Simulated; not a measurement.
# CO on a two-dimensional sheet of GaP of the honeycomb type: a line through an energy map

One line of a two-coordinate grid on CO on a two-dimensional sheet of GaP of the honeycomb type (8 atoms of substrate and one adsorbate in a 2 × 2 cell): height of the CO axis above the plane of Ga1 is varied, at distance C9-O10 = 1.140 Å.

Method: DFT PBE+D3(BJ), scalar-relativistic, plane waves, PAW.

13 further runs of the same task are left out: 13 set aside as unsound or not needed. Runs told in other sessions of the task aren't counted.

**1. The starting structure**

The structure is monoclinic, space group Cm (No. 8). The conventional cell has a = 13.445 Å, b = 7.762 Å, c = 18.397 Å, α = 90.00°, β = 90.00°, γ = 90.00°. Around Ga (site symmetry 1) lie 1 C at 2.17 Å and 3 P at 2.28 Å. Ga (site symmetry m) is surrounded by 3 P at 2.28 Å. Ga (site symmetry m) has 1 O at 1.85 Å and 3 P at 2.28 Å in its first shell of neighbours. Around P (site symmetry 1) lie 3 Ga at 2.28 Å. P (site symmetry m) has 1 C at 2.06 Å and 3 Ga at 2.28 Å in its first shell of neighbours. P (site symmetry m) has 3 Ga at 2.28 Å in its first shell of neighbours. C (site symmetry m) is surrounded by 1 O at 1.14 Å. Around O (site symmetry m) lie 1 C at 1.14 Å and 1 Ga at 1.85 Å.

Coordinates:

```
Ga P C O
1.0
     7.76242    0.00000    0.00000
    -3.88121    6.72245    0.00000
     0.00000    0.00000   18.39681
Ga P C O
4 4 1 1
Direct
  0.16667 0.33333 0.23900
  0.16667 0.83333 0.23900
  0.66667 0.33333 0.23900
  0.66667 0.83333 0.23900
  0.33333 0.16667 0.21743
  0.33333 0.66667 0.21743
  0.83333 0.16667 0.21743
  0.83333 0.66667 0.21743
  0.45760 0.54240 0.28248
  0.54240 0.45760 0.28248
```

This is the geometry of the first run shown, built on a cell relaxed beforehand with the same method.

**2. Plan of the line**

Atoms count from 1 in the order of the input.

CO lies flat over one site of a rigid substrate while its bond length and height are varied.

First coordinate, distance C9-O10: 8 values from 1.040 to 3.040 Å. Second coordinate, height of the CO axis above the plane of Ga1: 8 values from 0.80 to 3.60 Å.

Nothing else is relaxed. Points are written as (first, second).

**3. The run at (1.140 Å, 0.80 Å)**

A dipole layer in the vacuum cancels the field that periodic copies would set up if the slab's two faces differ.

input.yaml reads:

```yaml
crystal:
  lattice:
    - [7.7624158061, 0.0, 0.0]
    - [-3.881207903, 6.7224492828, 0.0]
    - [0.0, 0.0, 18.3968054281]
  atoms:
    - { symbol: Ga, position: [0.1666666667, 0.3333333333, 0.2389983112] }
    - { symbol: Ga, position: [0.1666666667, 0.8333333333, 0.2389983112] }
    - { symbol: Ga, position: [0.6666666667, 0.3333333333, 0.2389983112] }
    - { symbol: Ga, position: [0.6666666667, 0.8333333333, 0.2389983112] }
    - { symbol: P, position: [0.3333333333, 0.1666666667, 0.217429054] }
    - { symbol: P, position: [0.3333333333, 0.6666666667, 0.217429054] }
    - { symbol: P, position: [0.8333333333, 0.1666666667, 0.217429054] }
    - { symbol: P, position: [0.8333333333, 0.6666666667, 0.217429054] }
    - { symbol: C, position: [0.4576047378, 0.5423952622, 0.282484122] }
    - { symbol: O, position: [0.5423952622, 0.4576047378, 0.282484122] }
basis:
  ecutwfc: 420
kpoints:
  mp_grid: { grid: [6, 6, 1] }
hamiltonian:
  xc: pbe
  pseudopotentials: { kind: paw, paw: { folder: soft_1 } }
  dispersion: d3bj
scf:
  occupations: { method: gaussian, width: 0.05 }
output:
  forces: true
  eigenvalues: true
efield:
  axis: 3
  dipole_correction: true
  ramp_width: 0.04
```

The run is started by

```console
$ dft run input.yaml --threads 1 --pin off --max-ram 3072MiB --backend cpu --events-out ev --progress --plain --runs-dir out
```

What it wrote, shortened:

```text
Warning: RAYON_NUM_THREADS=1 ignored (pool sized by the plan → 1); use --threads N
[...]
Pseudopotentials: kind: paw
Pseudopotential: Ga, paw, valence charge 13, recommended cutoff 420 eV (normal), <dir>
Pseudopotential: P, paw, valence charge 5, recommended cutoff 420 eV (normal), <dir>
Pseudopotential: C, paw, valence charge 4, recommended cutoff 420 eV (normal), <dir>
Pseudopotential: O, paw, valence charge 6, recommended cutoff 420 eV (normal), <dir>
Functional definition: PBE
[...]
Crystal: 10 atoms, lattice volume = 959.990 Å³
Basis set: ecut = 420 eV, 18751 PW (Γ), exchange–correlation on 108×108×250 points (8 copies of the dense FFT grid, shifted against one another)
[...]
Fermi energy:    -2.154173 eV
Dipole field:    D = 0.047776 V/Å  (p = 0.253462 e·Å, saw-weighted, corrected)
Work function:   Φ+ = 3.9775 eV   Φ− = 4.8564 eV
Levels:          The Fermi level and band energies are counted from a zero that moves with the ramp; work functions are not
[...]
--- Forces (eV/Å), atoms counted from 1 ---
  atom   1  Ga    -0.81855998    -1.30001873     0.23213301
  atom   2  Ga    -0.82764480     0.47784095    -0.58392397
  atom   3  Ga     2.44847596    -1.41362825    -1.68392684
  atom   4  Ga     0.71656926     1.35890310     0.23213301
  atom   5  P      0.11454138    -2.80742332    -1.36709241
  atom   6  P     -0.89862635     0.51882216    -1.76981394
  atom   7  P     -0.13175294     0.07606760    -0.06756347
  atom   8  P      2.48857061     1.30451592    -1.36709241
[...]
--- Band table (eV; the first three rows and the last of 13) ---
[...]
```

Wall time 99 s (1 thread of Arm Neoverse V1, shared host); peak memory 1 GiB.

Read from this run: work function 3.98 eV (top face), 4.86 eV (bottom face); dipole along +c 0.253 e·Å per cell.

**4. Point (1.140 Å, 1.12 Å)**

Edit input.yaml of step 3 so:

```diff
@@ -14,4 +14,4 @@
     - { symbol: P, position: [0.8333333333, 0.6666666667, 0.217429054] }
-    - { symbol: C, position: [0.4576047378, 0.5423952622, 0.282484122] }
-    - { symbol: O, position: [0.5423952622, 0.4576047378, 0.282484122] }
+    - { symbol: C, position: [0.4576047378, 0.5423952622, 0.2998784463] }
+    - { symbol: O, position: [0.5423952622, 0.4576047378, 0.2998784463] }
 basis:
```

The run is started by

```console
$ dft run input.yaml --threads 1 --pin off --max-ram 3072MiB --backend cpu --events-out ev --progress --plain --runs-dir out
```

What it wrote, shortened:

```text
[...]
SCF converged after 15 iterations
Free energy (F): -18967.874496 eV
[...]
E sigma→0 (E₀):  -18967.870063 eV
Entropy (-TS):   -0.008866 eV (-0.887 meV/atom)
Fermi energy:    -2.351142 eV
Dipole field:    D = 0.052806 V/Å  (p = 0.280150 e·Å, saw-weighted, corrected)
Work function:   Φ+ = 4.1581 eV   Φ− = 5.1296 eV
[...]
  atom   2  Ga    -0.32941262     0.19018646    -0.60562250
  atom   3  Ga     1.05571338    -0.60951640    -1.04151106
  atom   4  Ga     0.62936277     1.14538019    -0.31166508
  atom   5  P     -0.26759126    -1.92379580    -1.20178553
  atom   6  P     -1.34809135     0.77832090    -2.05380047
  atom   7  P      0.00875368    -0.00505394    -0.02780837
  atom   8  P      1.53226040     1.19363873    -1.20178553
[...]
--- Band table (eV; the first three rows and the last of 13) ---
[...]
```

Wall time 79 s (1 thread of Arm Neoverse V1, shared host); peak memory 1 GiB.

From the log: work function 4.16 eV (top face), 5.13 eV (bottom face); dipole along +c 0.280 e·Å per cell.

**5. The run at (1.140 Å, 1.76 Å)**

Edit input.yaml of step 4 so:

```diff
@@ -14,4 +14,4 @@
     - { symbol: P, position: [0.8333333333, 0.6666666667, 0.217429054] }
-    - { symbol: C, position: [0.4576047378, 0.5423952622, 0.2998784463] }
-    - { symbol: O, position: [0.5423952622, 0.4576047378, 0.2998784463] }
+    - { symbol: C, position: [0.4576047378, 0.5423952622, 0.3346670949] }
+    - { symbol: O, position: [0.5423952622, 0.4576047378, 0.3346670949] }
 basis:
```

The run is started by

```console
$ dft run input.yaml --threads 1 --pin off --max-ram 3072MiB --backend cpu --events-out ev --progress --plain --runs-dir out
```

What it wrote, shortened:

```text
[...]
SCF converged after 11 iterations
Free energy (F): -18971.099941 eV
[...]
E sigma→0 (E₀):  -18971.099941 eV
Fermi energy:    -2.479218 eV
Dipole field:    D = 0.049520 V/Å  (p = 0.262718 e·Å, saw-weighted, corrected)
Work function:   Φ+ = 4.3229 eV   Φ− = 5.2339 eV
Levels:          The Fermi level and band energies are counted from a zero that moves with the ramp; work functions are not
[...]
  atom   2  Ga    -0.11464352     0.06618947    -0.16746378
  atom   3  Ga     0.22509410    -0.12995814    -0.37897589
  atom   4  Ga     0.20757336     0.39477674    -0.37671969
  atom   5  P     -0.13448016    -0.55590943    -0.51206236
  atom   6  P     -0.38788770     0.22394707    -0.89202368
  atom   7  P      0.03714360    -0.02144487     0.01180972
  atom   8  P      0.41419160     0.39441795    -0.51206236
[...]
--- Band table (eV; the first three rows and the last of 13) ---
[...]
```

Run time: 79 s. Hardware: 1 thread of Arm Neoverse V1, shared host; peak memory 1 GiB.

This gives gap on the mesh 1.02 eV; ionisation potential 4.84 eV (top face), 5.75 eV (bottom face); electron affinity 3.81 eV (top face), 4.72 eV (bottom face); dipole along +c 0.263 e·Å per cell.

**6. The run at (1.140 Å, 2.08 Å)**

Edit input.yaml of step 5 so:

```diff
@@ -14,4 +14,4 @@
     - { symbol: P, position: [0.8333333333, 0.6666666667, 0.217429054] }
-    - { symbol: C, position: [0.4576047378, 0.5423952622, 0.3346670949] }
-    - { symbol: O, position: [0.5423952622, 0.4576047378, 0.3346670949] }
+    - { symbol: C, position: [0.4576047378, 0.5423952622, 0.3520614192] }
+    - { symbol: O, position: [0.5423952622, 0.4576047378, 0.3520614192] }
 basis:
```

The run is started by

```console
$ dft run input.yaml --threads 1 --pin off --max-ram 3072MiB --backend cpu --events-out ev --progress --plain --runs-dir out
```

What it wrote:

```text
Warning: RAYON_NUM_THREADS=1 ignored (pool sized by the plan → 1); use --threads N
Engine: dft, aarch64-unknown-linux-gnu
[... 6 set-up lines as earlier in the session ...]
  parameter kappa = 0.804
  parameter beta = 0.06672455060314922
  exchange = pbe_x(kappa = kappa, mu = beta*pi^2/3)
  correlation = pbe_c(beta = beta)
Crystal: 10 atoms, lattice volume = 959.990 Å³
Basis set: ecut = 420 eV, 18751 PW (Γ), exchange–correlation on 108×108×250 points (8 copies of the dense FFT grid, shifted against one another)
Bands: 51, of which v1, the nominal top of the filled ones, is band 41 counted from 1 (40 counted from 0)
Symmetry: 2 space group operations
Space group: Cm (ITA 8), of the structure as read, at distance tolerance 9.9e-5 Å
k-points: 13 of 36 (time reversal used)
Non-local potential: Ga, projectors of the file, l = 0: 2, l = 1: 2, l = 2: 3, l = 3: 1
Non-local potential: P, projectors of the file, l = 0: 2, l = 1: 2, l = 2: 1
Non-local potential: C, projectors of the file, l = 0: 2, l = 1: 2, l = 2: 1
Non-local potential: O, projectors of the file, l = 0: 2, l = 1: 2, l = 2: 1
PAW form: soft (Blöchl's): semilocal exchange-correlation on the pseudo side does not see the compensation charge
PAW one-centre angular grid: Ga, 590 points (default); XC on 64 Gauss nodes
PAW one-centre angular grid: P, 110 points (default); XC on 64 Gauss nodes
PAW one-centre angular grid: C, 110 points (default); XC on 64 Gauss nodes
PAW one-centre angular grid: O, 110 points (default); XC on 64 Gauss nodes
Initial density: superposition of atomic densities (neutral atoms: chi_scale 0, normalization atom)
Initial wavefunctions: pseudopotential atomic-orbital guess
Functional: x = pbe(κ = 0.804, μ = 0.2195149727645171), c = pbe(β = 0.06672455060314922)
SCF iter   1: F=—  HF=-18974.472101 eV  |F-HF|=—  |Δ(HF+E_count)|=         —  Δρ=2.85e-2  dr2=9.24e0  ethr=3.10e-3  p=0.000 e·Å  D=2.74e-8 V/Å  ΔV_dip=-0.00 eV  dr2_dipole=1.54e-1  V_vac-E_F(+/−)=6.08/6.08 eV  ⟨swp⟩=9.6  Hψ=3269  notcnv=0  defer=1
efield: sawtooth ramp at fractional position 0.7647 (placed from the atoms, in the widest stretch of the axis that holds none; the zero of the levels goes with the place), width 0.0400; the density the first Hamiltonian is built on has a dipole p = 0.000 e·Å; the dipole correction subtracts the counter field D = 2.74e-8 V/Å, which shifts the + side's vacuum level by -0.00 eV against the − side's; the planar-averaged density in the ramp window peaks in size at 1.9e-6 e/Å³
preconditioner: auto → Resta (q_TF=auto, 1.811 Å⁻¹)  ε∞=1.7  [insulator: Δε(μ)=1.924 eV  Ē_g=12.657 eV  σ=0.050 eV  W_gap=1.00  n_scr=94 (ndim 8)  ℏωp=10.7 eV  f_vac=0.703  D(μ)=0.00/eV (n_scr^D=0)  ε∞_Penn≈1.7  vacuum switching on, ρ_ref=1.2e-2 e/Å³]
SCF iter   2: F=—  HF=-18972.235501 eV  |F-HF|=—  |Δ(HF+E_count)|=    2.24e0  Δρ=1.40e-2  dr2=1.71e0  ethr=3.10e-3  p=0.409 e·Å  D=7.70e-2 V/Å  ΔV_dip=-1.42 eV  dr2_dipole=8.43e-2  V_vac-E_F(+/−)=4.44/5.85 eV  ⟨swp⟩=3.3  Hψ=1512  notcnv=0  defer=26
SCF iter   3: F=—  HF=-18971.971521 eV  |F-HF|=—  |Δ(HF+E_count)|=   2.64e-1  Δρ=7.22e-3  dr2=5.08e-1  ethr=2.08e-3  p=0.137 e·Å  D=2.58e-2 V/Å  ΔV_dip=-0.48 eV  dr2_dipole=2.03e-2  V_vac-E_F(+/−)=4.66/5.14 eV  ⟨swp⟩=3.2  Hψ=1393  notcnv=0  defer=32
SCF iter   4: F=—  HF=-18971.887332 eV  |F-HF|=—  |Δ(HF+E_count)|=   8.42e-2  Δρ=2.56e-3  dr2=4.13e-2  ethr=6.19e-4  p=0.238 e·Å  D=4.48e-2 V/Å  ΔV_dip=-0.82 eV  dr2_dipole=1.66e-4  V_vac-E_F(+/−)=4.32/5.14 eV  ⟨swp⟩=3.0  Hψ=1446  notcnv=0  defer=35
SCF iter   5: F=—  HF=-18971.887119 eV  |F-HF|=—  |Δ(HF+E_count)|=   2.13e-4  Δρ=1.21e-3  dr2=1.69e-2  ethr=5.03e-5  p=0.267 e·Å  D=5.04e-2 V/Å  ΔV_dip=-0.93 eV  dr2_dipole=1.01e-3  V_vac-E_F(+/−)=4.22/5.15 eV  ⟨swp⟩=2.1  Hψ=1257  notcnv=0  defer=35
SCF iter   6: F=—  HF=-18971.884304 eV  |F-HF|=—  |Δ(HF+E_count)|=   2.82e-3  Δρ=2.55e-4  dr2=4.92e-4  ethr=2.07e-5  p=0.247 e·Å  D=4.66e-2 V/Å  ΔV_dip=-0.86 eV  dr2_dipole=1.19e-5  V_vac-E_F(+/−)=4.24/5.10 eV  ⟨swp⟩=2.0  Hψ=1347  notcnv=0  defer=35
SCF iter   7: F=—  HF=-18971.884455 eV  |F-HF|=—  |Δ(HF+E_count)|=   1.51e-4  Δρ=1.02e-4  dr2=8.03e-5  ethr=6.00e-7  p=0.249 e·Å  D=4.70e-2 V/Å  ΔV_dip=-0.87 eV  dr2_dipole=9.11e-7  V_vac-E_F(+/−)=4.24/5.10 eV  ⟨swp⟩=2.3  Hψ=1174  notcnv=0  defer=35
SCF iter   8: F=—  HF=-18971.884421 eV  |F-HF|=—  |Δ(HF+E_count)|=   3.38e-5  Δρ=2.34e-5  dr2=5.38e-6  ethr=9.79e-8  p=0.249 e·Å  D=4.69e-2 V/Å  ΔV_dip=-0.86 eV  dr2_dipole=1.86e-8  V_vac-E_F(+/−)=4.24/5.10 eV  ⟨swp⟩=2.1  Hψ=946  notcnv=0  defer=35
SCF iter   9: F=—  HF=-18971.884426 eV  |F-HF|=—  |Δ(HF+E_count)|=   4.97e-6  Δρ=8.07e-6  dr2=8.60e-7  ethr=6.56e-9  p=0.249 e·Å  D=4.69e-2 V/Å  ΔV_dip=-0.86 eV  dr2_dipole=2.64e-9  V_vac-E_F(+/−)=4.24/5.10 eV  ⟨swp⟩=2.1  Hψ=1143  notcnv=0  defer=35
SCF iter  10: F=—  HF=-18971.884426 eV  |F-HF|=—  |Δ(HF+E_count)|=   5.35e-7  Δρ=5.28e-6  dr2=2.12e-7  ethr=1.05e-9  p=0.249 e·Å  D=4.69e-2 V/Å  ΔV_dip=-0.86 eV  dr2_dipole=2.04e-9  V_vac-E_F(+/−)=4.24/5.10 eV  ⟨swp⟩=2.0  Hψ=1145  notcnv=0  defer=35
SCF iter  11: F=-18971.884426 eV  HF=-18971.884426 eV  |F-HF|=3.48e-9  |Δ(HF+E_count)|=   9.61e-8  Δρ=7.89e-7  dr2=5.21e-9  ethr=1.22e-10  p=0.249 e·Å  D=4.69e-2 V/Å  ΔV_dip=-0.86 eV  dr2_dipole=1.13e-10  V_vac-E_F(+/−)=4.24/5.10 eV  ⟨swp⟩=17.8  Hψ=3548  notcnv=0
SCF 1 converged in 11 iterations: F = -18971.884426 eV  dr2 = 5.21e-9
SCF converged after 11 iterations
Free energy (F): -18971.884426 eV
Harris-Foulkes:  -18971.884426 eV  (|F-HF|=3.48e-9)
Internal energy: -18971.884426 eV  (E = F + TS)
E sigma→0 (E₀):  -18971.884426 eV
Fermi energy:    -2.369497 eV
Dipole field:    D = 0.046911 V/Å  (p = 0.248876 e·Å, saw-weighted, corrected)
Work function:   Φ+ = 4.2357 eV   Φ− = 5.0987 eV
Levels:          The Fermi level and band energies are counted from a zero that moves with the ramp; work functions are not
--- Per-component energies (eV) ---
  E_band       = -1071.884364
  E_kinetic    = 962.824969
  E_local      = -33155.153272  (includes V_loc(G=0)·N_el)
  E_nonlocal   = -165.639446
  E_hartree    = 16794.713086
  E_xc         = -656.017312
  E_vxc        = -606.305350  (∫ρ·V_xc dr)
  E_paw        = -10455.675499  (= ΣΔE_a)
  E_vpaw       = -1699.684748  (= ΣTr[D̂ρ^β])
  E_aug_tail   = -0.000063  (compensation charges beyond the density's cutoff)
  E_efield     = 0.005838  (sawtooth field / dipole correction)
  E_vefield    = 2.645615  (∫n·V_field dr)
  E_ewald      = 7704.323202
  E_disp       = -1.265929  (pairwise vdW)
  E_smearing   = -0.000000  (= −TS)
  E_closure    = -0.000000  (closes the sum)
  Σ components = -18971.884426   (vs F -18971.884426, Δ=0.00e0)
--- Forces (eV/Å), atoms counted from 1 ---
  atom   1  Ga    -0.12132236    -0.18478166    -0.24629824
  atom   2  Ga    -0.07086603     0.04091452    -0.06389823
  atom   3  Ga     0.10232385    -0.05907670    -0.20154345
  atom   4  Ga     0.09936443     0.19745908    -0.24629824
  atom   5  P     -0.07062341    -0.24655200    -0.27144112
  atom   6  P     -0.14278157     0.08243498    -0.46228710
  atom   7  P      0.02329384    -0.01344870     0.01678519
  atom   8  P      0.17820859     0.18443767    -0.27144112
  atom   9  C     -0.38323951     0.22126344     1.15819973
  atom  10  O      0.38565327    -0.22265702     0.58821595
  max |Σ_I F_I| component: 1.11e-5 eV/Å
--- Band table (eV; the first three rows and the last of 13) ---
  k-point 0: bands = ["-27.2303", "-17.6359", "-17.5982", "-17.5933", "-17.5920", "-17.5175", "-17.5173", "-17.5091", "-17.5075", "-17.4826", "-17.4819", "-17.4634", "-17.4582", "-17.4504", "-17.4480", "-17.4394", "-17.4198", "-17.4088", "-17.4065", "-17.3558", "-17.3528", "-14.1637", "-12.7562", "-12.4496", "-12.4128", "-12.1131", "-10.2444", "-9.9518", "-9.2553", "-9.2439", "-8.9728", "-7.4133", "-5.0283", "-4.9908", "-4.9850", "-4.9274", "-3.5579", "-3.5330", "-3.4922", "-3.4264", "-3.4243", "-1.6887", "-1.3372", "-1.1179", "-0.9982", "-0.5447", "-0.5087", "-0.2500", "0.4520", "0.6571", "1.1109"]
  k-point 1: bands = ["-27.2303", "-17.6321", "-17.5974", "-17.5910", "-17.5886", "-17.5192", "-17.5189", "-17.5106", "-17.5061", "-17.4836", "-17.4800", "-17.4630", "-17.4582", "-17.4511", "-17.4466", "-17.4411", "-17.4221", "-17.4106", "-17.4073", "-17.3567", "-17.3540", "-14.0931", "-12.8000", "-12.6014", "-12.4473", "-12.1300", "-10.1741", "-9.9365", "-9.1552", "-9.0660", "-8.7792", "-7.4119", "-5.3180", "-5.3026", "-4.9548", "-4.9043", "-4.2053", "-3.6804", "-3.6312", "-3.4695", "-3.4037", "-1.5587", "-0.9979", "-0.8123", "-0.7487", "-0.2422", "-0.2125", "0.0090", "0.5781", "0.7030", "1.2079"]
  k-point 2: bands = ["-27.2303", "-17.6233", "-17.5982", "-17.5837", "-17.5815", "-17.5234", "-17.5227", "-17.5140", "-17.5032", "-17.4855", "-17.4752", "-17.4622", "-17.4583", "-17.4542", "-17.4454", "-17.4409", "-17.4276", "-17.4148", "-17.4089", "-17.3584", "-17.3561", "-13.8841", "-13.1236", "-12.7258", "-12.4825", "-12.1514", "-10.0644", "-9.9339", "-8.9265", "-8.8505", "-8.0312", "-7.4067", "-5.8733", "-5.8515", "-5.6039", "-4.7160", "-4.6319", "-4.0204", "-3.9478", "-3.4942", "-3.3954", "-1.3430", "-0.8211", "-0.5626", "-0.2472", "0.0824", "0.3677", "0.8754", "1.0989", "1.1644", "1.4834"]
  k-point 12: bands = ["-27.2303", "-17.6205", "-17.5967", "-17.5810", "-17.5765", "-17.5281", "-17.5240", "-17.5120", "-17.5034", "-17.4870", "-17.4724", "-17.4643", "-17.4572", "-17.4540", "-17.4451", "-17.4417", "-17.4317", "-17.4148", "-17.4117", "-17.3602", "-17.3555", "-13.5890", "-13.5315", "-12.5563", "-12.4796", "-12.3708", "-9.9929", "-9.9207", "-8.7996", "-8.6786", "-7.6630", "-6.9065", "-6.7446", "-6.1395", "-6.0007", "-4.5191", "-4.4408", "-4.3430", "-4.2760", "-3.4539", "-3.3384", "-1.3929", "-0.7845", "-0.3360", "-0.2933", "0.3508", "0.8613", "0.8678", "1.1999", "2.1996", "2.2338"]
```

Run time: 78 s. Hardware: 1 thread of Arm Neoverse V1, shared host; peak memory 1 GiB.

From the log: gap on the mesh 1.36 eV; ionisation potential 4.92 eV (top face), 5.78 eV (bottom face); electron affinity 3.55 eV (top face), 4.42 eV (bottom face); dipole along +c 0.249 e·Å per cell.

[end of part 1 of 4]
